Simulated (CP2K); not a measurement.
# wB97X-D4/TZV2P-MOLOPT-PBE0-GTH (core potential, admm exchange BECKE88X, admm type ADMMQ, ngrids 5) run of InHOF2 (SMILES [OH][In]([F])[F])

Aim: the energy difference between two shapes of InHOF2 at wB97X-D4/TZV2P-MOLOPT-PBE0-GTH (core potential, admm exchange BECKE88X, admm type ADMMQ, ngrids 5), from 2 runs. 

The calculation is run with CP2K 2026.2.

2 further runs of the same task are left out: 2 set aside as unsound or not needed.

## 1. The molecule

InHOF2: 5 atoms, total charge 0, spin state singlet. As SMILES, `[OH][In]([F])[F]`. Geometry: a GFN2-xTB relaxation, a rough one for these elements and not checked as a minimum.

Bond lengths: O1–In2 1.930 Å, In2–F3 1.950 Å, In2–F4 1.960 Å, O1–H5 0.961 Å. Angles: O1–In2–F3 127.2°, O1–In2–F4 112.2°, F3–In2–F4 120.6°, In2–O1–H5 107.9°.

## 2. Energy and gradient at wB97X-D4/TZV2P-MOLOPT-PBE0-GTH (core potential, admm exchange BECKE88X, admm type ADMMQ, ngrids 5)

The input, job.inp:

```
&GLOBAL
 PROJECT job
 RUN_TYPE ENERGY_FORCE
 PRINT_LEVEL MEDIUM
&END

&FORCE_EVAL
 METHOD QUICKSTEP
 &DFT
  BASIS_SET_FILE_NAME BASIS_MOLOPT_UZH
  BASIS_SET_FILE_NAME BASIS_ADMM_UZH
  POTENTIAL_FILE_NAME POTENTIAL_UZH
  CHARGE 0
  MULTIPLICITY 1
  ! Quickstep
  &QS
   METHOD GAPW_XC
   EPS_DEFAULT 1.0E-10
  &END
  &MGRID
   CUTOFF 250
   REL_CUTOFF 60
   NGRIDS 5
  &END
  ! cluster boundary conditions
  &POISSON
   PERIODIC NONE
   POISSON_SOLVER MULTIPOLE
  &END
  &SCF
   SCF_GUESS ATOMIC
   EPS_SCF 1.0E-07
   MAX_SCF 150
   ADDED_MOS 10
   &DIAGONALIZATION
    ALGORITHM STANDARD
   &END
   &MIXING
    METHOD DIRECT_P_MIXING
    ALPHA 0.4
   &END
  &END
  ! exchange and correlation
  &XC
   &XC_FUNCTIONAL
    &HYB_GGA_XC_WB97X
    &END
   &END
   &HF
    FRACTION 1.0
    &SCREENING
     EPS_SCHWARZ 1.0E-09
     SCREEN_ON_INITIAL_P F
    &END
    &INTERACTION_POTENTIAL
     POTENTIAL_TYPE MIX_CL
     SCALE_COULOMB 0.157706
     SCALE_LONGRANGE 0.842294
     OMEGA 0.3
    &END
    &MEMORY
     MAX_MEMORY 1050
    &END
   &END
   &VDW_POTENTIAL
    POTENTIAL_TYPE PAIR_POTENTIAL
    &PAIR_POTENTIAL
     TYPE DFTD4
     REFERENCE_FUNCTIONAL wB97X
    &END
   &END
  &END
  &AUXILIARY_DENSITY_MATRIX_METHOD
   ADMM_TYPE ADMMQ
   EXCH_CORRECTION_FUNC BECKE88X
  &END
  &PRINT
   &MOMENTS
    PERIODIC F
    REFERENCE COM
    MAX_MOMENT 1
   &END
   &MO ON
    ENERGIES T
    OCCUPATION_NUMBERS T
    NDIGITS 6
    &EACH
     QS_SCF 0
    &END
    ADD_LAST NUMERIC
   &END
   &HIRSHFELD OFF
   &END
  &END
 &END
 &SUBSYS
  &CELL
   ABC [angstrom] 9.7 10.1 9
   PERIODIC NONE
  &END
  &COORD
   O      4.506275     6.444275     4.385780
   In     4.804435     4.541795     4.514020
   F      6.209665     3.633795     5.515900
   F      3.490335     3.515115     3.484100
   H      3.736215     6.584885     3.828500
  &END
  &KIND O
   BASIS_SET ORB TZV2P-MOLOPT-PBE0-GTH-q6
   BASIS_SET AUX_FIT admm-dzp-q6
   POTENTIAL GTH-PBE0-q6
  &END
  &KIND In
   BASIS_SET ORB TZV2P-MOLOPT-PBE0-GTH-q13
   BASIS_SET AUX_FIT admm-dzp-q13
   POTENTIAL GTH-PBE0-q13
  &END
  &KIND F
   BASIS_SET ORB TZV2P-MOLOPT-PBE0-GTH-q7
   BASIS_SET AUX_FIT admm-dzp-q7
   POTENTIAL GTH-PBE0-q7
  &END
  &KIND H
   BASIS_SET ORB TZV2P-MOLOPT-PBE0-GTH-q1
   BASIS_SET AUX_FIT admm-dzp-q1
   POTENTIAL GTH-PBE0-q1
  &END
 &END
 &PRINT
  &FORCES ON
  &END
 &END
&END
```

Command:

```sh
$ OMP_NUM_THREADS=1 cp2k.psmp job.inp > job.out
```

Output:

```text
CP2K| version string:                                       CP2K version 2026.2
[...]
 GLOBAL| Method name                                                        CP2K
[...]
 GLOBAL| Run type                                                   ENERGY_FORCE
[...]
 DFT| Spin restricted Kohn-Sham (RKS) calculation                            RKS
 DFT| Multiplicity                                                             1
[...]
 DFT| Charge                                                                   0
[...]
 FUNCTIONAL| HYB_GGA_XC_WB97X:
[...]
 QS| Method:                                                             GAPW_XC
[...]
 QS| Density cutoff [a.u.]:                                                125.0
[...]
 QS| Relative density cutoff [a.u.]:                                        30.0
[...]
                             - Atoms:                                          5
[...]
                             - Spherical basis functions:                    142
[...]
 Number of electrons:                                                         34
[...]
     1 P_Mix/Diag. 0.40E+00    4.0     1.96191267      -119.5394382714 -1.20E+02
[...]
    20 DIIS/Diag.  0.29E-06    2.4     0.00000008      -122.2986927332 -2.27E-13
  *** SCF run converged in    20 steps ***
[...]
  Overlap energy of the core charge distribution:               0.00000005291302
  Self energy of the core charge distribution:               -263.37337282693755
  Core Hamiltonian energy:                                     77.81634454487381
  Hartree energy:                                              84.21883229882323
  Exchange-correlation energy:                                 -7.90302166694437
  Hartree-Fock Exchange energy:                                -7.29263364895227
  Dispersion energy:                                           -0.00879386292139
[...]
  Dipole moment [Debye]
    X= -0.6864423E+00 Y=  0.1370715E+01 Z= -0.4294951E+00  Total=      1.5920202
  Decoupling Energy:                                               0.0001442727
 ENERGY| Total FORCE_EVAL ( QS ) energy [hartree]           -122.298692733175073
 FORCES| Atomic forces [hartree/bohr]
 FORCES|   Atom     x               y               z               |f|
 FORCES|      1  6.27082617E-01  3.08894337E-01  4.72126831E-01   8.43535455E-01
 FORCES|      2  9.46014601E-02 -2.50524834E-01  5.24579531E-02   2.72880864E-01
 FORCES|      3  3.10907506E-01 -1.64316452E-01  2.35684094E-01   4.23332453E-01
 FORCES|      4 -2.93371876E-01 -2.39969311E-01 -2.38660579E-01   4.47896416E-01
 FORCES|      5 -7.35038515E-01  3.21318358E-01 -5.22741811E-01   9.57489481E-01
 FORCES| Sum     4.18119171E-03 -2.45979027E-02 -1.13351118E-03
 FORCES| Total atomic force                                       2.49764695E-02
[...]
```

It took 57 s on 1 thread of Arm Neoverse N1, shared host; peak memory 0.58 GiB.

## 3. The distorted shape

The input, calc.inp:

```
&GLOBAL
 PROJECT_NAME calc
 RUN_TYPE ENERGY_FORCE
 PRINT_LEVEL MEDIUM
&END GLOBAL
&FORCE_EVAL
 METHOD QS
 &DFT
  BASIS_SET_FILE_NAME BASIS_MOLOPT_UZH
  BASIS_SET_FILE_NAME BASIS_ADMM_UZH
  POTENTIAL_FILE_NAME POTENTIAL_UZH
  CHARGE 0
  MULTIPLICITY 1
  &QS
   METHOD GAPW_XC
   EPS_DEFAULT 1.0E-10
  &END QS
  &MGRID
   CUTOFF 250
   REL_CUTOFF 60
   NGRIDS 5
  &END MGRID
  &POISSON
   PERIODIC NONE
   POISSON_SOLVER MULTIPOLE
  &END POISSON
  &SCF
   SCF_GUESS ATOMIC
   EPS_SCF 1.0E-07
   MAX_SCF 150
   ADDED_MOS 10
   &DIAGONALIZATION
    ALGORITHM STANDARD
   &END DIAGONALIZATION
   &MIXING
    METHOD DIRECT_P_MIXING
    ALPHA 0.4
   &END MIXING
  &END SCF
  &XC
   &XC_FUNCTIONAL
    &HYB_GGA_XC_WB97X
    &END HYB_GGA_XC_WB97X
   &END XC_FUNCTIONAL
   &HF
    FRACTION 1.0
    &SCREENING
     EPS_SCHWARZ 1.0E-09
     SCREEN_ON_INITIAL_P F
    &END SCREENING
    &INTERACTION_POTENTIAL
     POTENTIAL_TYPE MIX_CL
     SCALE_COULOMB 0.157706
     SCALE_LONGRANGE 0.842294
     OMEGA 0.3
    &END INTERACTION_POTENTIAL
    &MEMORY
     MAX_MEMORY 1050
    &END MEMORY
   &END HF
   &VDW_POTENTIAL
    POTENTIAL_TYPE PAIR_POTENTIAL
    &PAIR_POTENTIAL
     TYPE DFTD4
     REFERENCE_FUNCTIONAL wB97X
    &END PAIR_POTENTIAL
   &END VDW_POTENTIAL
  &END XC
  &AUXILIARY_DENSITY_MATRIX_METHOD
   ADMM_TYPE ADMMQ
   EXCH_CORRECTION_FUNC BECKE88X
  &END AUXILIARY_DENSITY_MATRIX_METHOD
  &PRINT
   &MOMENTS
    PERIODIC F
    REFERENCE COM
    MAX_MOMENT 1
   &END MOMENTS
   &MO ON
    ENERGIES T
    OCCUPATION_NUMBERS T
    NDIGITS 6
    &EACH
     QS_SCF 0
    &END EACH
    ADD_LAST NUMERIC
   &END MO
   &HIRSHFELD OFF
   &END HIRSHFELD
  &END PRINT
 &END DFT
 &SUBSYS
  &CELL
   ABC [angstrom] 9.9 10.2 9
   PERIODIC NONE
  &END CELL
  &COORD
   O      4.511542     6.574848     4.516672
   In     4.880666     4.468162     4.493866
   F      6.377436     3.686896     5.486006
   F      3.522564     3.482295     3.513994
   H      3.843744     6.717705     3.923504
  &END COORD
  &KIND O
   BASIS_SET ORB TZV2P-MOLOPT-PBE0-GTH-q6
   BASIS_SET AUX_FIT admm-dzp-q6
   POTENTIAL GTH-PBE0-q6
  &END KIND
  &KIND In
   BASIS_SET ORB TZV2P-MOLOPT-PBE0-GTH-q13
   BASIS_SET AUX_FIT admm-dzp-q13
   POTENTIAL GTH-PBE0-q13
  &END KIND
  &KIND F
   BASIS_SET ORB TZV2P-MOLOPT-PBE0-GTH-q7
   BASIS_SET AUX_FIT admm-dzp-q7
   POTENTIAL GTH-PBE0-q7
  &END KIND
  &KIND H
   BASIS_SET ORB TZV2P-MOLOPT-PBE0-GTH-q1
   BASIS_SET AUX_FIT admm-dzp-q1
   POTENTIAL GTH-PBE0-q1
  &END KIND
 &END SUBSYS
 &PRINT
  &FORCES ON
  &END FORCES
 &END PRINT
&END FORCE_EVAL
```

Command:

```sh
$ OMP_NUM_THREADS=1 cp2k.psmp -i calc.inp -o calc.out
```

Output:

```text
CP2K| version string:                                       CP2K version 2026.2
[...]
 GLOBAL| Method name                                                        CP2K
[...]
 GLOBAL| Run type                                                   ENERGY_FORCE
[...]
 DFT| Spin restricted Kohn-Sham (RKS) calculation                            RKS
 DFT| Multiplicity                                                             1
[...]
 DFT| Charge                                                                   0
[...]
 FUNCTIONAL| HYB_GGA_XC_WB97X:
[...]
 QS| Method:                                                             GAPW_XC
[...]
 QS| Density cutoff [a.u.]:                                                125.0
[...]
 QS| Relative density cutoff [a.u.]:                                        30.0
[...]
                             - Atoms:                                          5
[...]
                             - Spherical basis functions:                    142
[...]
 Number of electrons:                                                         34
[...]
     1 P_Mix/Diag. 0.40E+00    4.0     1.41843116      -119.4130190079 -1.19E+02
[...]
    23 DIIS/Diag.  0.12E-06    2.3     0.00000006      -122.2838633871 -4.26E-14
  *** SCF run converged in    23 steps ***
[...]
  Overlap energy of the core charge distribution:               0.00000027196543
  Self energy of the core charge distribution:               -263.37337282693755
  Core Hamiltonian energy:                                     77.72607812088903
  Hartree energy:                                              84.29324759559697
  Exchange-correlation energy:                                 -7.88938668886039
  Hartree-Fock Exchange energy:                                -7.28320810254246
  Dispersion energy:                                           -0.00875942831645
[...]
  Dipole moment [Debye]
    X= -0.5599564E+00 Y=  0.2444650E+00 Z= -0.8955359E+00  Total=      1.0841120
  Decoupling Energy:                                               0.0001906150
 ENERGY| Total FORCE_EVAL ( QS ) energy [hartree]           -122.283863387133394
 FORCES| Atomic forces [hartree/bohr]
 FORCES|   Atom     x               y               z               |f|
 FORCES|      1  6.10728596E-01  9.41217182E-02  5.87200832E-01   8.52439519E-01
 FORCES|      2  4.35987292E-02 -3.56453124E-02  9.88906355E-03   5.71771900E-02
 FORCES|      3  3.01306798E-01 -1.20791063E-01  1.99631447E-01   3.81089205E-01
 FORCES|      4 -2.86098260E-01 -2.05255214E-01 -2.07795272E-01   4.08853020E-01
 FORCES|      5 -6.98210635E-01  3.18247194E-01 -5.93105918E-01   9.69821632E-01
 FORCES| Sum    -2.86747716E-02  5.06773230E-02 -4.17984633E-03
 FORCES| Total atomic force                                       5.83772619E-02
[...]
```

Run time: 64 s. Hardware: 1 thread of Arm Neoverse N1, shared host; peak memory 0.58 GiB.

## 4. Summary of results

At wB97X-D4/TZV2P-MOLOPT-PBE0-GTH (core potential, admm exchange BECKE88X, admm type ADMMQ, ngrids 5):

| quantity | value |
| --- | --- |
| first shape: total energy | -122.29869 Eh |
| first shape: dipole moment | 1.59 D |
| first shape: HOMO energy | -11.74 eV |
| first shape: LUMO energy | -0.60 eV |
| first shape: HOMO–LUMO gap | 11.15 eV |
| first shape: dispersion energy | -23.09 kJ/mol |
| first shape: largest force on an atom | 49.236 eV/Å |
| distorted shape: total energy | -122.28386 Eh |
| distorted shape: dipole moment | 1.08 D |
| distorted shape: HOMO energy | -11.15 eV |
| distorted shape: LUMO energy | -1.23 eV |
| distorted shape: HOMO–LUMO gap | 9.92 eV |
| distorted shape: dispersion energy | -23.00 kJ/mol |
| distorted shape: largest force on an atom | 49.870 eV/Å |
| energy change with the atoms displaced | 0.404 eV |

**Reading.** With the atoms displaced the energy rises by 0.40 eV (9.3 kcal/mol). The first shape isn't relaxed at this level, so the change isn't measured from a minimum. The largest force (first shape) is 49.24 eV/Å: too large for a shape near rest, so the state or the gradient is in doubt.
